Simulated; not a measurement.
# H4HfO4: molecular dynamics, part 2 of 2

Purpose: to follow the molecule's vibrations and see whether its bonds hold. The start is relaxed first. Runs: 250 steps of 0.5 fs under a Nosé-Hoover thermostat at 1000 K; 250 steps of 0.5 fs at constant energy, with velocities drawn for 1500 K.

RKS B3LYP-D4/def2-SVP.

### Step 10. More of the same log: dynamics from the last frame of an earlier run

The log, continued (excerpt; [...] marks lines left out):

```text
md step   164: t =    82.00 fs  T =  1254.9 K  F+E_penalty+E_count = -9560.73493037 eV  E_kin = 1.135431 eV  conserved = -9559.59949959 eV  (31 SCF iters, 3 dispersion substeps)
[...]
md step   182: t =    91.00 fs  T =  1120.4 K  F+E_penalty+E_count = -9560.61310827 eV  E_kin = 1.013748 eV  conserved = -9559.59936050 eV  (31 SCF iters, 3 dispersion substeps)
[...]
md step   200: t =   100.00 fs  T =  1291.3 K  F+E_penalty+E_count = -9560.76798358 eV  E_kin = 1.168363 eV  conserved = -9559.59962070 eV  (31 SCF iters, 3 dispersion substeps)
[...]
md step   218: t =   109.00 fs  T =  1029.8 K  F+E_penalty+E_count = -9560.53165097 eV  E_kin = 0.931773 eV  conserved = -9559.59987770 eV  (31 SCF iters, 3 dispersion substeps)
[...]
Total energy: -9560.65518066 eV, -351.3475974445 hartree
Atom 0 at    -0.208364    -0.244022     0.084036 Å, force    -0.493172     0.865826     0.243562 eV/Å
Atom 1 at    -0.373875     0.117852     2.032830 Å, force     3.636784    -2.679604    -3.036182 eV/Å
Atom 2 at    -0.996376     0.587971     2.462520 Å, force    -3.374107     2.523113     2.614637 eV/Å
Atom 3 at     1.607144    -0.026140    -0.677744 Å, force    -0.801814     0.366218     0.904253 eV/Å
Atom 4 at     2.078769    -0.688255    -1.152009 Å, force     0.891744    -0.794728    -0.700268 eV/Å
Atom 5 at    -1.112118     1.351771    -0.642764 Å, force    -0.024782    -0.357116     0.303869 eV/Å
Atom 6 at    -1.233036     2.243775    -0.292146 Å, force    -0.012492    -0.139987    -0.220022 eV/Å
Atom 7 at    -1.078013    -1.937605    -0.345712 Å, force    -2.423901    -2.477152    -1.107252 eV/Å
Atom 8 at    -1.789501    -2.668628    -0.613992 Å, force     2.601741     2.693429     0.997403 eV/Å
Dipole moment:    -0.325601    -0.210054    -0.027681 e Å
```

Wall time 3 min (4 threads of AMD EPYC 9B45 (Zen 5), shared host); peak memory 0.25 GiB.

### Step 11. Frames and traces

The trajectory, every 10 steps (energies from step 0):

| time (fs) | T (K) | potential energy change (meV/atom) | total energy change (meV/atom) |
| --- | --- | --- | --- |
| 0.0 | 1500 | 0.0 | 0.00 |
| 5.0 | 1449 | 5.6 | 0.48 |
| 10.0 | 1205 | 30.4 | 0.72 |
| 15.0 | 1149 | 35.7 | 0.40 |
| 20.0 | 990 | 51.8 | 0.54 |
| 25.0 | 1081 | 42.9 | 0.82 |
| 30.0 | 1000 | 51.1 | 0.88 |
| 35.0 | 1068 | 44.3 | 0.82 |
| 40.0 | 832 | 68.1 | 0.99 |
| 45.0 | 1184 | 32.0 | 0.22 |
| 50.0 | 1256 | 24.9 | 0.35 |
| 55.0 | 1162 | 34.3 | 0.33 |
| 60.0 | 935 | 56.7 | -0.08 |
| 65.0 | 524 | 99.1 | 0.97 |
| 70.0 | 881 | 63.3 | 1.00 |
| 75.0 | 1092 | 41.9 | 0.90 |
| 80.0 | 1295 | 21.4 | 0.78 |
| 85.0 | 1087 | 42.0 | 0.46 |
| 90.0 | 1159 | 34.7 | 0.40 |
| 95.0 | 1166 | 34.4 | 0.78 |
| 100.0 | 1291 | 21.5 | 0.48 |
| 105.0 | 1311 | 18.9 | -0.09 |
| 110.0 | 924 | 58.5 | 0.62 |
| 115.0 | 915 | 59.5 | 0.74 |
| 120.0 | 1020 | 49.1 | 0.85 |
| 125.0 | 1173 | 34.0 | 1.14 |

time (fs), T (K) and a bar:
```
      0.0       1500 ##############################
      5.5       1436 ############################
     11.0       1030 ################
     16.5       1088 #################
     21.5        965 ##############
     27.0       1174 ####################
     32.5       1208 #####################
     38.0       1013 ###############
     43.5       1023 ###############
     49.0       1002 ###############
     54.5       1273 #######################
     60.0        935 #############
     65.0        524 
     70.5        922 ############
     76.0       1229 ######################
     81.5       1319 ########################
     87.0       1162 ####################
     92.5        990 ##############
     98.0       1217 #####################
    103.5       1119 ##################
    108.5       1054 ################
    114.0       1065 #################
    119.5       1092 #################
    125.0       1173 ####################
```

Maxima of the velocity power spectrum (cm⁻¹, relative height; resolution about 530 cm⁻¹): 400 (100), 3270 (10), 3940 (40).

### Step 12. Frames from the trajectory

Extended XYZ, with forces in eV/Å:

```xyz
9
time_fs=15.5 T=1107 dE=0.3611
Hf   -0.220   -0.188    0.082   -0.772   -2.373    1.577
O    -0.217    0.033    2.047   -1.168    2.462   -1.239
H     0.111   -0.737    2.415    1.218   -2.626    1.942
O     1.579   -0.323   -0.464    1.495    0.316   -0.406
H     2.177   -0.981   -0.777    0.862   -0.510   -0.400
O    -1.186    1.159   -0.716   -1.142    1.885   -0.690
H    -1.479    1.800   -1.327   -0.549    1.049   -0.905
O    -1.083   -1.849   -0.439   -0.951   -3.503   -0.339
H    -1.397   -2.829   -0.577    1.007    3.301    0.460
9
time_fs=31.0 T=969 dE=0.4900
Hf   -0.243   -0.195    0.086   -0.274    1.192   -1.333
O    -0.022   -0.017    2.064   -1.580   -3.530    0.864
H    -0.298   -0.979    2.453    1.029    3.346   -0.913
O     1.631   -0.351   -0.379   -1.342    0.221    0.299
H     2.471   -0.386   -0.791    1.050   -0.065   -0.513
O    -1.225    1.350   -0.862    0.503   -0.543   -0.163
H    -1.529    1.909   -1.627    0.578   -1.046    1.378
O    -1.026   -1.907   -0.428   -1.433   -2.939    0.320
H    -1.437   -2.869   -0.463    1.469    3.365    0.060
9
time_fs=47.0 T=1007 dE=0.4534
Hf   -0.271   -0.191    0.078    2.023    0.942    0.172
O     0.066   -0.180    2.036   -1.630    1.373    2.992
H    -0.179    0.099    3.030    0.866   -1.030   -3.711
O     1.708   -0.368   -0.351   -1.873    0.006   -0.089
H     2.362    0.276   -0.614    0.302    0.275   -0.114
O    -1.147    1.377   -0.885   -0.197   -0.024   -1.359
H    -1.494    1.844   -1.726    0.910   -1.292    2.338
O    -0.969   -1.915   -0.356   -1.431   -2.432   -0.654
H    -1.373   -2.824   -0.524    1.031    2.182    0.426
9
time_fs=62.5 T=758 dE=0.6732
Hf   -0.274   -0.182    0.072    0.915   -4.499    1.490
O     0.018   -0.250    2.026   -1.468   -1.508   -0.316
H     0.343    0.597    2.188    1.189    2.551    1.450
O     1.612   -0.316   -0.365    1.217    1.539   -0.530
H     2.041    0.576   -0.341    0.005   -1.072   -0.225
O    -0.991    1.273   -0.814   -2.701    4.135   -3.359
H    -1.494    1.763   -1.541    1.195   -0.961    1.791
O    -0.968   -1.935   -0.306    0.105    1.491    0.237
H    -1.194   -2.791   -0.581   -0.456   -1.677   -0.539
9
time_fs=78.0 T=1361 dE=0.1304
Hf   -0.267   -0.212    0.079   -0.138    0.709   -0.437
O    -0.073   -0.143    2.059   -0.171    0.233   -0.605
H     0.760    0.179    2.421   -0.020    0.024    0.300
O     1.593   -0.176   -0.448    1.284    0.640    0.074
H     2.423    0.360   -0.457   -1.180   -0.785   -0.135
O    -0.971    1.423   -0.875   -0.061   -0.884    0.687
H    -1.521    2.111   -1.274    0.268   -0.349    0.213
O    -1.015   -1.982   -0.296    0.348    5.613    2.008
H    -1.055   -2.795   -0.631   -0.330   -5.200   -2.105
9
time_fs=94.0 T=1092 dE=0.3729
Hf   -0.258   -0.238    0.084    0.857    2.738   -0.776
O    -0.127    0.038    2.052    0.366   -2.870    2.059
H     0.044   -0.669    2.834   -0.647    2.606   -2.798
O     1.611   -0.032   -0.529   -0.293   -0.821    0.025
H     2.501   -0.213   -0.879   -0.788    0.163    0.339
O    -0.960    1.471   -0.853    1.353   -3.927    1.112
H    -1.411    2.279   -0.863   -1.049    1.778    0.030
O    -1.062   -1.987   -0.306    0.228    3.091    1.169
H    -1.019   -2.825   -0.666   -0.028   -2.759   -1.161
9
time_fs=109.5 T=979 dE=0.4767
Hf   -0.237   -0.234    0.081    0.916   -1.985    0.713
O    -0.195    0.103    2.016   -2.597   -1.187    1.267
H    -1.074   -0.311    2.374    2.282    1.112   -0.374
O     1.550    0.014   -0.584    0.640    0.022    0.054
H     2.070   -0.621   -1.058    0.763   -0.442   -0.424
O    -0.938    1.300   -0.705   -0.598   -0.692   -2.085
H    -1.238    2.096   -0.392   -1.260    3.288    0.935
O    -1.075   -1.955   -0.318   -0.450   -2.154   -0.882
H    -1.269   -2.870   -0.682    0.304    2.040    0.796
9
time_fs=125.0 T=1173 dE=0.3063
Hf   -0.208   -0.244    0.084   -0.493    0.866    0.244
O    -0.374    0.118    2.033    3.637   -2.680   -3.036
H    -0.996    0.588    2.462   -3.374    2.523    2.615
O     1.607   -0.026   -0.678   -0.802    0.366    0.904
H     2.079   -0.688   -1.152    0.892   -0.795   -0.700
O    -1.112    1.352   -0.643   -0.025   -0.357    0.304
H    -1.233    2.244   -0.292   -0.013   -0.140   -0.220
O    -1.078   -1.938   -0.346   -2.424   -2.477   -1.107
H    -1.790   -2.669   -0.614    2.602    2.693    0.997
```

Reading of run 2. The temperature starts at 1500 K and averages 1084 K in the second half, where it ranges from 495 to 1420 K. The total energy strays from its start by at most 1.38 meV/atom, 1.2 % of the mean kinetic energy, which is good for a step of 0.5 fs. No bond forms or breaks.

### Step 13. Summary of results

This closing draws on all 2 parts.

| quantity | value |
| --- | --- |
| relaxation of the start | 8 moves, 1.247 eV lower |
| run 1: length | 250 steps of 0.5 fs |
| run 1: temperature, first and last step | 1000 and 956 K |
| run 1: temperature, second half | mean 723 K, from 258 to 1075 K |
| run 1: potential energy, second half | +51 meV/atom from this run's first step |
| run 1: largest change of the conserved energy | 0.28 meV/atom |
| run 1: bonds formed or broken | 0 |
| run 2: length | 250 steps of 0.5 fs |
| run 2: temperature, first and last step | 1500 and 1173 K |
| run 2: temperature, second half | mean 1084 K, from 495 to 1420 K |
| run 2: potential energy, second half | +42 meV/atom from this run's first step |
| run 2: largest change of the total energy | 1.38 meV/atom |
| run 2: bonds formed or broken | 0 |

What this shows: Mean temperatures of the second halves: 723 K, 1084 K. No bond formed or broke in any run. A run of 125 fs with 9 atoms shows the motion but fixes no equilibrium value. The nuclei move classically, without zero-point motion, which matters most for hydrogen.
